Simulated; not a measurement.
# Al2MoN3: a trial structure relaxed, part 2 of 2

Where does this trial cell of Al2MoN3 go when cell and atoms are let free?

DFT PBE, scalar-relativistic, plane waves, PAW. Earlier steps stand in the parts before.

### Step 4. Relaxation on the finer mesh

The end of the coarse run is made exact in the group found at a tolerance of 0.06 Å and reduced to its primitive cell.

input.yaml reads:

```yaml
crystal:
  lattice:
    - [5.1876794827, 0.0, 0.0]
    - [-2.5938397414, 4.4926622187, 0.0]
    - [0.0, 0.0, 2.6368127584]
  atoms:
    - { symbol: Al, position: [0.3333333333, 0.6666666667, 0.5] }
    - { symbol: Al, position: [0.6666666667, 0.3333333333, 0.5] }
    - { symbol: Mo, position: [0.0, 0.0, 0.5], spin: 1.01 }
    - { symbol: "N", position: [0.5, 0.5, 0.0] }
    - { symbol: "N", position: [0.5, 0.0, 0.0] }
    - { symbol: "N", position: [0.0, 0.5, 0.0] }
basis:
  ecutwfc: 420
kpoints:
  mp_grid: { grid: [12, 12, 14] }
hamiltonian:
  xc: pbe
scf:
  occupations: { method: gaussian, width: 0.1 }
output:
  forces: true
  stress: true
  eigenvalues: true
  populations: true
magnetization:
  spin_polarized: true
relax:
  adjacent_minimum: "off"
  f_tol: 0.01
  max_steps: 80
  cell: { stress_tol: 0.05 }
```

The run is started by

```console
> dft run input.yaml --threads 1 --pin off --max-ram 2560MiB --backend cpu --events-out ev --progress --plain --runs-dir out
```

The log of the run:

```text
Warning: RAYON_NUM_THREADS=1 ignored (pool sized by the plan → 1); use --threads N
Engine: dft, x86_64-unknown-linux-gnu
Pseudopotentials: kind: paw
Pseudopotential: Al, paw, valence charge 3, recommended cutoff 420 eV (normal), Al.paw
Pseudopotential: Mo, paw, valence charge 14, recommended cutoff 420 eV (normal), Mo.paw
Pseudopotential: N, paw, valence charge 5, recommended cutoff 420 eV (normal), N.paw
Functional definition: PBE
  parameter kappa = 0.804
  parameter beta = 0.06672455060314922
  exchange = pbe_x(kappa = kappa, mu = beta*pi^2/3)
  correlation = pbe_c(beta = beta)
Crystal: 6 atoms, lattice volume = 61.455 Å³
Basis set: ecut = 420 eV, 1215 PW (Γ), exchange–correlation on 72×72×36 points (8 copies of the dense FFT grid, shifted against one another)
Bands: 25, of which v1, the nominal top of the filled ones, is band 18 counted from 1 (17 counted from 0)
Symmetry: 24 space group operations
Space group: P6/mmm (ITA 191), of the structure as read, at distance tolerance 3.9e-5 Å
Magnetic group: BNS 191.233 (UNI 1463), of the structure as read, at distance tolerance 3.9e-5 Å
k-points: 152 of 2016
Non-local potential: Al, projectors of the file, l = 0: 2, l = 1: 2, l = 2: 1
Non-local potential: Mo, projectors of the file, l = 0: 3, l = 1: 2, l = 2: 2, l = 3: 1
Non-local potential: N, projectors of the file, l = 0: 2, l = 1: 2, l = 2: 1
PAW form: soft (Blöchl's): semilocal exchange-correlation on the pseudo side does not see the compensation charge
PAW one-centre angular grid: Al, 110 points (default); XC on 64 Gauss nodes
PAW one-centre angular grid: Mo, 590 points (default); XC on 64 Gauss nodes
PAW one-centre angular grid: N, 110 points (default); XC on 64 Gauss nodes
Initial density: superposition of atomic densities (chi_scale 0.1, normalization cell, long waves kept (reshape's long-wave potential 0.06 eV rms))
Starting moments: Σ|m| = 1.01 μB on 1 of 6 sites
Initial wavefunctions: pseudopotential atomic-orbital guess
Functional: x = pbe(κ = 0.804, μ = 0.2195149727645171), c = pbe(β = 0.06672455060314922)
SCF iter   1: F=—  HF=-7184.113427 eV  |F-HF|=—  |Δ(HF+E_count)|=         —  Δρ=7.49e-2 (↑7.32e-2 ↓7.49e-2)  dr2=2.41e1  dr2_m=3.44e-2  M=1.089 μB ∫|m|=1.107 μB  β_m=0.30  ethr=3.10e-3  ⟨swp⟩=6.0  Hψ=34944  notcnv=0
Mixer restart at iter 1: flushing history
preconditioner: auto → Kerker (q_TF=auto, 2.484 Å⁻¹)  [metal: Δε(μ)=0.002 eV  Ē_g=10.661 eV  σ=0.100 eV  W_gap=0.01  n_scr=14 (ndim 8)  ℏωp=24.6 eV  f_vac=0.000  D(μ)=3.28/eV (n_scr^D=32)]
spin=Collinear: Kerker preconditioning applied to the charge; magnetization (m = ρ↑ − ρ↓) channel mixes plain (no charge-response kernel on spin).
SCF iter   2: F=—  HF=-7181.812343 eV  |F-HF|=—  |Δ(HF+E_count)|=    2.30e0  Δρ=4.13e-2 (↑3.91e-2 ↓4.13e-2)  dr2=7.40e0  dr2_m=1.56e-2  M=1.008 μB ∫|m|=1.119 μB  β_m=0.45  ethr=3.10e-3  ⟨swp⟩=2.6  Hψ=15811  notcnv=0  defer=631
SCF iter   3: F=—  HF=-7180.436160 eV  |F-HF|=—  |Δ(HF+E_count)|=    1.38e0  Δρ=2.10e-2 (↑2.10e-2 ↓1.78e-2)  dr2=4.46e-1  dr2_m=4.31e-3  M=0.938 μB ∫|m|=1.172 μB  β_m=0.73  ethr=3.10e-3  ⟨swp⟩=2.8  Hψ=15217  notcnv=0  defer=663
SCF iter   4: F=—  HF=-7180.573430 eV  |F-HF|=—  |Δ(HF+E_count)|=   1.37e-1  Δρ=4.85e-3 (↑4.85e-3 ↓4.16e-3)  dr2=3.79e-2  dr2_m=2.29e-3  M=0.966 μB ∫|m|=1.262 μB  β_m=0.77  ethr=1.27e-3  ⟨swp⟩=2.9  Hψ=16064  notcnv=0  defer=673
SCF iter   5: F=—  HF=-7180.580604 eV  |F-HF|=—  |Δ(HF+E_count)|=         —  Δρ=5.62e-3 (↑5.20e-3 ↓5.62e-3)  dr2=3.43e-3  dr2_m=1.57e-2  M=1.139 μB ∫|m|=1.540 μB  β_m=0.77  ethr=1.08e-4  ⟨swp⟩=1.5  Hψ=9376  notcnv=0  defer=671
Mixer restart at iter 5: flushing history
SCF iter   6: F=—  HF=-7180.582473 eV  |F-HF|=—  |Δ(HF+E_count)|=   1.87e-3  Δρ=3.61e-3 (↑3.61e-3 ↓3.36e-3)  dr2=6.77e-4  dr2_m=6.63e-3  M=1.194 μB ∫|m|=1.664 μB  β_m=0.78  ethr=9.79e-6  ⟨swp⟩=2.0  Hψ=11932  notcnv=0  defer=671
SCF iter   7: F=—  HF=-7180.586241 eV  |F-HF|=—  |Δ(HF+E_count)|=         —  Δρ=1.96e-3 (↑1.30e-3 ↓1.96e-3)  dr2=5.03e-4  dr2_m=1.45e-3  M=1.257 μB ∫|m|=1.868 μB  β_m=0.88  ethr=1.93e-6  ⟨swp⟩=2.0  Hψ=13035  notcnv=0  defer=671
Mixer restart at iter 7: flushing history
SCF iter   8: F=—  HF=-7180.586892 eV  |F-HF|=—  |Δ(HF+E_count)|=   6.52e-4  Δρ=1.14e-3 (↑8.89e-4 ↓1.14e-3)  dr2=1.88e-4  dr2_m=5.64e-4  M=1.271 μB ∫|m|=1.917 μB  β_m=0.89  ethr=1.44e-6  ⟨swp⟩=2.0  Hψ=12559  notcnv=0  defer=667
SCF iter   9: F=—  HF=-7180.587067 eV  |F-HF|=—  |Δ(HF+E_count)|=   1.75e-4  Δρ=3.27e-4 (↑3.27e-4 ↓2.32e-4)  dr2=2.31e-5  dr2_m=3.96e-5  M=1.288 μB ∫|m|=1.972 μB  β_m=0.97  ethr=5.36e-7  ⟨swp⟩=2.1  Hψ=13275  notcnv=0  defer=653
SCF iter  10: F=—  HF=-7180.587165 eV  |F-HF|=—  |Δ(HF+E_count)|=   9.78e-5  Δρ=7.77e-5 (↑7.77e-5 ↓5.88e-5)  dr2=2.53e-5  dr2_m=1.65e-7  M=1.294 μB ∫|m|=1.987 μB  β_m=0.99  ethr=6.60e-8  ⟨swp⟩=2.0  Hψ=13241  notcnv=0  defer=646
SCF iter  11: F=—  HF=-7180.587160 eV  |F-HF|=—  |Δ(HF+E_count)|=   5.51e-6  Δρ=5.13e-5 (↑3.45e-5 ↓5.13e-5)  dr2=2.38e-6  dr2_m=3.16e-7  M=1.293 μB ∫|m|=1.987 μB  β_m=0.94  ethr=6.60e-8  ⟨swp⟩=2.5  Hψ=11005  notcnv=0  defer=646
SCF iter  12: F=—  HF=-7180.587162 eV  |F-HF|=—  |Δ(HF+E_count)|=   2.55e-6  Δρ=8.67e-6 (↑5.08e-6 ↓8.67e-6)  dr2=1.22e-7  dr2_m=3.85e-9  M=1.294 μB ∫|m|=1.989 μB  β_m=0.97  ethr=6.79e-9  ⟨swp⟩=2.0  Hψ=11671  notcnv=0  defer=646
SCF iter  13: F=—  HF=-7180.587162 eV  |F-HF|=—  |Δ(HF+E_count)|=   8.72e-8  Δρ=1.16e-6 (↑1.16e-6 ↓1.00e-6)  dr2=3.13e-9  dr2_m=2.18e-10  M=1.294 μB ∫|m|=1.989 μB  β_m=0.99  ethr=3.49e-10  ⟨swp⟩=2.2  Hψ=12093  notcnv=0  defer=646
SCF iter  14: F=-7180.587162 eV  HF=-7180.587162 eV  |F-HF|=1.44e-9  |Δ(HF+E_count)|=  6.82e-10  Δρ=6.47e-7 (↑4.91e-7 ↓6.47e-7)  dr2=1.61e-9  dr2_m=8.60e-12  M=1.294 μB ∫|m|=1.989 μB  ethr=8.93e-12  ⟨swp⟩=7.5  Hψ=32252  notcnv=0
SCF 1 converged in 14 iterations: F = -7180.587162 eV  dr2 = 1.61e-9
relax step   1: F+E_penalty+E_count = -7180.58716222 eV  Δ(F+E_penalty+E_count) = +0.000e0 eV  max|allowed force component| = 4.163e-17 eV/Å  Δτ_max = 0.0000 Å  P = +0.999 GPa  Ω = 61.455 Å³  (14 SCF iters, dr2 threshold 1.00e-7 eV, accepted)
Crystal: 6 atoms, lattice volume = 61.703 Å³
Initial density: handed on by an earlier stage of this run
Starting moments: Σ|m| = 1.01 μB on 1 of 6 sites; this step starts from the density that it was given
Initial wavefunctions: those handed on with the density
iter 1 solved again at ethr=5.71e-7 eV; its pass at ethr=3.10e-3 eV (dr2=2.00e-4 eV) is discarded
SCF iter   1: F=—  HF=-7180.587371 eV  |F-HF|=—  |Δ(HF+E_count)|=         —  Δρ=6.58e-4 (↑6.58e-4 ↓5.20e-4)  dr2=2.42e-4  dr2_m=1.42e-4  M=1.302 μB ∫|m|=2.017 μB  β_m=0.65  ethr=5.71e-7  ⟨swp⟩=2.5  Hψ=38845  notcnv=0
preconditioner: auto → none  [metal: Δε(μ)=0.001 eV  Ē_g=9.610 eV  σ=0.100 eV  W_gap=0.01  n_scr=6 (ndim 8)  ℏωp=24.6 eV  f_vac=0.000  D(μ)=2.02/eV (n_scr^D=14)]
SCF iter   2: F=—  HF=-7180.587418 eV  |F-HF|=—  |Δ(HF+E_count)|=   4.65e-5  Δρ=3.66e-4 (↑1.55e-4 ↓3.66e-4)  dr2=8.94e-5  dr2_m=2.89e-5  M=1.304 μB ∫|m|=2.021 μB  β_m=0.45  ethr=5.71e-7  ⟨swp⟩=2.0  Hψ=11736  notcnv=0
SCF iter   3: F=—  HF=-7180.587412 eV  |F-HF|=—  |Δ(HF+E_count)|=   5.97e-6  Δρ=2.01e-4 (↑2.01e-4 ↓1.93e-4)  dr2=3.23e-6  dr2_m=2.01e-5  M=1.304 μB ∫|m|=2.022 μB  β_m=0.58  ethr=2.55e-7  ⟨swp⟩=2.2  Hψ=11328  notcnv=0
SCF iter   4: F=—  HF=-7180.587416 eV  |F-HF|=—  |Δ(HF+E_count)|=   4.91e-6  Δρ=9.40e-5 (↑7.17e-5 ↓9.40e-5)  dr2=6.41e-7  dr2_m=3.70e-6  M=1.305 μB ∫|m|=2.025 μB  β_m=0.63  ethr=9.23e-9  ⟨swp⟩=2.0  Hψ=12631  notcnv=0
SCF iter   5: F=—  HF=-7180.587417 eV  |F-HF|=—  |Δ(HF+E_count)|=   9.63e-7  Δρ=3.12e-5 (↑2.16e-5 ↓3.12e-5)  dr2=1.04e-7  dr2_m=3.93e-7  M=1.305 μB ∫|m|=2.027 μB  β_m=0.82  ethr=1.83e-9  ⟨swp⟩=2.0  Hψ=12933  notcnv=0
SCF iter   6: F=-7180.587418 eV  HF=-7180.587418 eV  |F-HF|=3.77e-9  |Δ(HF+E_count)|=   2.85e-7  Δρ=3.95e-6 (↑3.95e-6 ↓1.54e-6)  dr2=9.23e-9  dr2_m=2.89e-9  M=1.306 μB ∫|m|=2.028 μB  ethr=2.97e-10  ⟨swp⟩=1.9  Hψ=23379  notcnv=0
SCF 2 converged in 6 iterations: F = -7180.587418 eV  dr2 = 9.23e-9
relax step   2: F+E_penalty+E_count = -7180.58741769 eV  Δ(F+E_penalty+E_count) = -2.555e-4 eV  max|allowed force component| = 4.086e-17 eV/Å  Δτ_max = 0.0000 Å  P = +0.418 GPa  Ω = 61.703 Å³  energy of the carried Pulay correction = -7.183e-4 eV  (6 SCF iters, dr2 threshold 6.00e-7 eV, accepted)
Crystal: 6 atoms, lattice volume = 61.781 Å³
iter 1 solved again at ethr=1.60e-7 eV; its pass at ethr=3.10e-3 eV (dr2=5.60e-5 eV) is discarded
SCF iter   1: F=—  HF=-7180.587413 eV  |F-HF|=—  |Δ(HF+E_count)|=         —  Δρ=1.68e-4 (↑1.68e-4 ↓1.40e-4)  dr2=5.72e-5  dr2_m=3.05e-6  M=1.309 μB ∫|m|=2.033 μB  β_m=0.65  ethr=1.60e-7  ⟨swp⟩=2.0  Hψ=38170  notcnv=0
preconditioner: auto → none  [metal: Δε(μ)=0.003 eV  Ē_g=9.602 eV  σ=0.100 eV  W_gap=0.02  n_scr=6 (ndim 8)  ℏωp=24.5 eV  f_vac=0.000  D(μ)=1.98/eV (n_scr^D=8)]
SCF iter   2: F=—  HF=-7180.587449 eV  |F-HF|=—  |Δ(HF+E_count)|=   3.60e-5  Δρ=9.07e-5 (↑8.63e-5 ↓9.07e-5)  dr2=2.07e-5  dr2_m=1.54e-7  M=1.309 μB ∫|m|=2.032 μB  β_m=0.38  ethr=1.60e-7  ⟨swp⟩=2.0  Hψ=11660  notcnv=0
SCF iter   3: F=—  HF=-7180.587447 eV  |F-HF|=—  |Δ(HF+E_count)|=   2.04e-6  Δρ=3.44e-5 (↑2.56e-5 ↓3.44e-5)  dr2=8.59e-7  dr2_m=2.13e-7  M=1.309 μB ∫|m|=2.032 μB  β_m=0.56  ethr=5.92e-8  ⟨swp⟩=2.1  Hψ=10868  notcnv=0
SCF iter   4: F=—  HF=-7180.587453 eV  |F-HF|=—  |Δ(HF+E_count)|=   5.32e-6  Δρ=6.47e-6 (↑6.47e-6 ↓6.25e-6)  dr2=3.98e-8  dr2_m=8.10e-9  M=1.309 μB ∫|m|=2.032 μB  β_m=0.76  ethr=2.45e-9  ⟨swp⟩=2.1  Hψ=12449  notcnv=0
SCF iter   5: F=—  HF=-7180.587453 eV  |F-HF|=—  |Δ(HF+E_count)|=   6.97e-7  Δρ=5.11e-6 (↑5.11e-6 ↓1.59e-6)  dr2=3.91e-8  dr2_m=2.77e-9  M=1.309 μB ∫|m|=2.032 μB  β_m=0.88  ethr=1.14e-10  ⟨swp⟩=2.2  Hψ=12789  notcnv=0
SCF iter   6: F=-7180.587453 eV  HF=-7180.587454 eV  |F-HF|=1.51e-7  |Δ(HF+E_count)|=   1.21e-7  Δρ=5.51e-6 (↑5.18e-6 ↓5.51e-6)  dr2=1.63e-7  dr2_m=2.38e-10  M=1.309 μB ∫|m|=2.032 μB  ethr=1.12e-10  ⟨swp⟩=1.2  Hψ=21318  notcnv=0
SCF 3 converged in 6 iterations: F = -7180.587453 eV  dr2 = 1.63e-7
relax step   3: F+E_penalty+E_count = -7180.58745335 eV  Δ(F+E_penalty+E_count) = -3.566e-5 eV  max|allowed force component| = 2.776e-17 eV/Å  Δτ_max = 0.0000 Å  P = +0.108 GPa  Ω = 61.781 Å³  energy of the carried Pulay correction = -9.636e-4 eV  (6 SCF iters, dr2 threshold 6.00e-7 eV, accepted)
[... 10 lines left out ...]
relax step   4: F+E_penalty+E_count = -7180.58738215 eV  Δ(F+E_penalty+E_count) = +7.119e-5 eV  max|allowed force component| = 4.163e-17 eV/Å  Δτ_max = 0.0000 Å  P = +0.002 GPa  Ω = 61.810 Å³  energy of the carried Pulay correction = -1.052e-3 eV  (6 SCF iters, dr2 threshold 1.44e-7 eV, accepted)
Initial wavefunctions: pseudopotential atomic-orbital guess (no wavefunctions were taken with the density)
iter 1 solved again at ethr=3.76e-8 eV; its pass at ethr=3.10e-3 eV (dr2=1.32e-5 eV) is discarded
SCF iter   1: F=—  HF=-7180.588495 eV  |F-HF|=—  |Δ(HF+E_count)|=         —  Δρ=2.76e-5 (↑2.28e-5 ↓2.76e-5)  dr2=8.70e-7  dr2_m=3.13e-8  M=1.310 μB ∫|m|=2.034 μB  β_m=0.65  ethr=3.76e-8  ⟨swp⟩=3.1  Hψ=56427  notcnv=0
preconditioner: auto → none  [metal: Δε(μ)=0.004 eV  Ē_g=9.600 eV  σ=0.100 eV  W_gap=0.02  n_scr=6 (ndim 8)  ℏωp=24.5 eV  f_vac=0.000  D(μ)=1.97/eV (n_scr^D=8)]
SCF iter   2: F=—  HF=-7180.588496 eV  |F-HF|=—  |Δ(HF+E_count)|=   5.65e-7  Δρ=2.04e-5 (↑2.04e-5 ↓1.86e-5)  dr2=1.24e-6  dr2_m=2.90e-9  M=1.310 μB ∫|m|=2.033 μB  β_m=0.30  ethr=2.49e-9  ⟨swp⟩=2.0  Hψ=11737  notcnv=0
SCF iter   3: F=—  HF=-7180.588496 eV  |F-HF|=—  |Δ(HF+E_count)|=   1.53e-7  Δρ=1.04e-5 (↑1.04e-5 ↓9.04e-6)  dr2=4.08e-8  dr2_m=3.83e-9  M=1.310 μB ∫|m|=2.033 μB  β_m=0.65  ethr=2.49e-9  ⟨swp⟩=2.1  Hψ=10730  notcnv=0
SCF iter   4: F=—  HF=-7180.588497 eV  |F-HF|=—  |Δ(HF+E_count)|=   9.87e-7  Δρ=3.10e-6 (↑1.79e-6 ↓3.10e-6)  dr2=2.12e-8  dr2_m=6.40e-10  M=1.310 μB ∫|m|=2.033 μB  β_m=0.81  ethr=1.17e-10  ⟨swp⟩=2.0  Hψ=11671  notcnv=0
SCF iter   5: F=—  HF=-7180.588497 eV  |F-HF|=—  |Δ(HF+E_count)|=   3.45e-8  Δρ=1.59e-6 (↑1.30e-6 ↓1.59e-6)  dr2=2.19e-9  dr2_m=6.58e-10  M=1.310 μB ∫|m|=2.033 μB  β_m=0.75  ethr=6.07e-11  ⟨swp⟩=2.2  Hψ=10943  notcnv=0
SCF iter   6: F=—  HF=-7180.588497 eV  |F-HF|=—  |Δ(HF+E_count)|=   3.13e-9  Δρ=5.55e-7 (↑5.55e-7 ↓5.42e-7)  dr2=2.45e-11  dr2_m=1.61e-10  M=1.310 μB ∫|m|=2.033 μB  β_m=0.87  ethr=6.24e-12  ⟨swp⟩=2.0  Hψ=11600  notcnv=0
SCF iter   7: F=—  HF=-7180.588497 eV  |F-HF|=—  |Δ(HF+E_count)|=  2.07e-10  Δρ=2.32e-7 (↑1.53e-7 ↓2.32e-7)  dr2=1.44e-11  dr2_m=1.80e-11  M=1.310 μB ∫|m|=2.033 μB  β_m=0.91  ethr=1.00e-12  ⟨swp⟩=2.5  Hψ=11744  notcnv=0
SCF iter   8: F=-7180.588497 eV  HF=-7180.588497 eV  |F-HF|=2.73e-12  |Δ(HF+E_count)|=  1.09e-11  Δρ=4.42e-8 (↑2.88e-8 ↓4.42e-8)  dr2=2.18e-12  dr2_m=4.16e-13  M=1.310 μB ∫|m|=2.033 μB  ethr=1.00e-12  ⟨swp⟩=2.4  Hψ=22363  notcnv=0
SCF 5 converged in 8 iterations: F = -7180.588497 eV  dr2 = 2.18e-12
relax step   5: F+E_penalty+E_count = -7180.58849671 eV  Δ(F+E_penalty+E_count) = -1.115e-3 eV  max|allowed force component| = 4.395e-17 eV/Å  Δτ_max = 0.0000 Å  P = +0.031 GPa  Ω = 61.810 Å³  stress off target by 3.51e-2 GPa  SCF on the basis re-selected at this cell (its energy is not comparable with the rows above)  (8 SCF iters)
basis re-selected at this cell: Δ(F+E_penalty+E_count) = -1.115e-3 eV, ΔP = +0.029 GPa vs the last step (what re-selecting the basis moved, of the pressure what is left beyond the Pulay correction that the steps carried, after the strain that the cell walked since its last selection, with what the two solves' SCF thresholds leave and, on support functions, any second-order correction that the steps lacked; it is no measure of the basis error at this ecutwfc). This SCF's stress stands 3.51e-2 GPa from its target on what of the cell is left free (relax.cell.stress_tol is 5.00e-2 GPa) and its largest allowed force component is 4.39e-17 eV/Å (relax.f_tol is 1.00e-2 eV/Å): within both
SCF converged after 8 iterations
Magnetization: 1.3096 μB (18.1548 up, 16.8452 down)
Absolute magnetization: 2.0344 μB (∫|ρ↑−ρ↓|, with the PAW one-centre terms)
Spin contamination: 0.1931 ħ² per cell (⟨S²⟩ above its minimum at these occupations)
Per-site moments (μB) at R_I (Å): [(0.005134493868767561, 0.8244304005466968), (0.005134493868767579, 0.8244304005466969), (1.2343260371835068, 1.0882679460273326), (-0.10113818457432011, 0.824430400546697), (-0.10113818457431999, 0.8244304005466968), (-0.10113818457432008, 0.824430400546697)]
Free energy (F): -7180.588497 eV
Harris-Foulkes:  -7180.588497 eV  (|F-HF|=2.73e-12)
Internal energy: -7180.578622 eV  (E = F + TS)
E sigma→0 (E₀):  -7180.583559 eV
Entropy (-TS):   -0.009875 eV (-1.646 meV/atom)
Fermi energy:    12.378181 eV
--- Per-component energies (eV) ---
  E_band       = -58.023565
  E_kinetic    = 886.797189
  E_local      = -1603.287172  (includes V_loc(G=0)·N_el)
  E_nonlocal   = 303.086708
  E_hartree    = 540.975731
  E_xc         = -444.689857
  E_vxc        = -518.019347  (∫ρ·V_xc dr)
  E_paw        = -4517.787890  (= ΣΔE_a)
  E_vpaw       = -208.552727  (= ΣTr[D̂ρ^β])
  E_aug_tail   = 0.000330  (compensation charges beyond the density's cutoff)
  E_ewald      = -2345.673661
  E_smearing   = -0.009875  (= −TS)
  E_closure    = 0.000000  (closes the sum)
  Σ components = -7180.588497   (vs F -7180.588497, Δ=0.00e0)
--- Forces (eV/Å), atoms counted from 1 ---
  atom   1  Al    -0.00000000    -0.00000000     0.00000000
  atom   2  Al     0.00000000     0.00000000     0.00000000
  atom   3  Mo     0.00000000    -0.00000000     0.00000000
  atom   4  N      0.00000000    -0.00000000     0.00000000
  atom   5  N     -0.00000000    -0.00000000     0.00000000
  atom   6  N      0.00000000    -0.00000000     0.00000000
  max |Σ_I F_I| component: 1.39e-17 eV/Å
--- Stress (GPa, compression-positive) ---
        0.035140       0.000000       0.000000
        0.000000       0.035140       0.000000
        0.000000       0.000000       0.022893
  P = ⅓ Tr σ = 0.0311 GPa (0.311 kbar)
--- Band table (eV; the first three rows and the last of 304) ---
  k-point 0 ↑: bands = ["-49.4145", "-23.6283", "-23.6283", "-22.7045", "-4.6644", "-1.7324", "-1.7324", "3.6549", "6.7895", "6.7895", "8.4459", "11.0849", "11.0849", "11.1533", "11.8860", "11.8860", "12.3015", "12.3015", "12.3394", "12.3570", "13.7691", "13.7691", "19.3208", "21.5869", "21.5869"]
  k-point 1 ↑: bands = ["-49.4067", "-23.6213", "-23.6213", "-22.7692", "-4.5874", "-1.6703", "-1.6703", "3.7285", "6.8283", "6.8283", "8.6819", "10.4635", "10.9683", "10.9683", "11.8871", "11.8871", "12.1350", "12.1350", "12.3800", "12.7560", "13.6296", "13.6296", "19.5191", "21.3663", "21.3663"]
  k-point 2 ↑: bands = ["-49.3849", "-23.6016", "-23.6016", "-22.9478", "-4.3611", "-1.4884", "-1.4884", "3.9428", "6.9340", "6.9340", "8.8505", "9.7388", "10.4375", "10.4375", "11.8620", "11.8620", "11.9424", "11.9424", "12.4970", "13.2911", "13.3304", "13.3304", "19.9576", "20.6541", "20.6541"]
  k-point 151 ↓: bands = ["-48.3367", "-23.2743", "-22.2863", "-22.2863", "-1.7175", "-1.7175", "-0.3065", "5.2476", "5.2476", "6.6059", "7.9582", "7.9582", "9.4111", "10.0056", "10.0056", "11.1641", "12.5222", "12.5222", "12.6228", "12.6228", "13.2757", "19.0409", "19.0409", "19.9544", "20.1235"]
--- Relaxed structure (4 steps of the walk, 4 accepted, 1 SCFs on fresh bases) ---
  F+E_penalty+E_count = -7180.58849671 eV   max|allowed force component| = 4.395e-17 eV/Å   (the final SCF, on the basis selected at the relaxed cell)
  cell:  # Å, volume = 61.8100 Å³
    - [5.201254045067594, 2.8943012375624706e-11, 0.0]
    - [-2.600627022558862, 4.504418134550637, 0.0]
    - [0.0, 0.0, 2.6382253237026245]
  atoms:
    - { symbol: Al, position: [0.3333333333333333, 0.6666666666666666, 0.49999999999999994] }
    - { symbol: Al, position: [0.6666666666666666, 0.3333333333333332, 0.49999999999999994] }
    - { symbol: Mo, position: [1.572658951018605e-35, 6.058595865946946e-36, 0.49999999999999994] }
    - { symbol: N, position: [0.4999999999999999, 0.4999999999999999, 0.0] }
    - { symbol: N, position: [0.49999999999999994, -4.0389678347315804e-28, 0.0] }
    - { symbol: N, position: [0.0, 0.49999999999999994, 0.0] }
--- Löwdin populations: 6 sites ---
  site symbol       q [e]    m [muB]
     0     Al      1.9962     0.0335
     1     Al      1.9962     0.0335
     2     Mo     13.3289     1.6230
     3      N      5.8073    -0.1314
     4      N      5.8073    -0.1314
     5      N      5.8073    -0.1314
  spilling = 0.007340 (of n_electrons = 35.000000)
```

Wall time 2.3 min (1 thread of Intel Xeon at 2.70GHz, shared host); peak memory 0.66 GiB.

Relaxation path:

| step | E - E(step 1) (eV/cell) | largest force component (eV/Å) | pressure (GPa) | volume (Å³) |
| --- | --- | --- | --- | --- |
| 1 | 0.0000 | 0.0000 | 1.00 | 61.45 |
| 2 | -0.0003 | 0.0000 | 0.42 | 61.70 |
| 3 | -0.0003 | 0.0000 | 0.11 | 61.78 |
| 4 | -0.0002 | 0.0000 | 0.00 | 61.81 |
| 5 | -0.0013 | 0.0000 | 0.03 | 61.81 |

Step 1 is the start. Step 5 repeats the geometry before it on a plane-wave basis chosen anew for that cell, so its energy need not be comparable with the rows above.

|  | before | after | change |
| --- | --- | --- | --- |
| a (Å) | 5.188 | 5.201 | +0.3 % |
| b (Å) | 5.188 | 5.201 | +0.3 % |
| c (Å) | 2.637 | 2.638 | +0.1 % |
| volume (Å³/atom) | 10.24 | 10.30 | +0.6 % |
| shortest distance (Å) | 1.995 | 1.999 | +0.2 % |
| space group (0.01 Å) | P6/mmm | P6/mmm | same |

Forces and stress were held to the start's 24 operations: a distortion of lower symmetry was not tested.

Per atom:

```tsv
atom	moment in the atom's sphere (μB)	Löwdin electrons
Al1	0.01	2.00
Al2	0.01	2.00
Mo3	1.23	13.33
N4	-0.10	5.81
N5	-0.10	5.81
N6	-0.10	5.81
```

The Löwdin counts miss 0.26 of the 35 electrons, which the atomic orbitals do not span, so they are no charges.

### Step 5. What came out

What follows sums up all 2 parts. Changes of volume or cell count from the first structure of part 1.

| quantity | value |
| --- | --- |
| symmetry at the end (tolerance 0.05 Å) | space group P6/mmm (No. 191) |
| conventional cell | a = 5.201 Å, b = 5.201 Å, c = 2.638 Å, α = 90.00°, β = 90.00°, γ = 120.00° |
| volume | 10.30 Å³/atom |
| energy over the elements (uncorrected; H, N, O, F and Cl as molecules) | +0.41 eV/atom |
| gap on the mesh | none (metal) |
| total moment | 1.31 μB/cell |

The space group P6/mmm (No. 191) is kept, and the volume per atom shrinks by 22.0 % from the first guess. The formation energy is positive, so the separate elements lie lower. No finished test with a distortion of lower symmetry is shown, so the end may be a saddle point. Other magnetic orders were not searched.
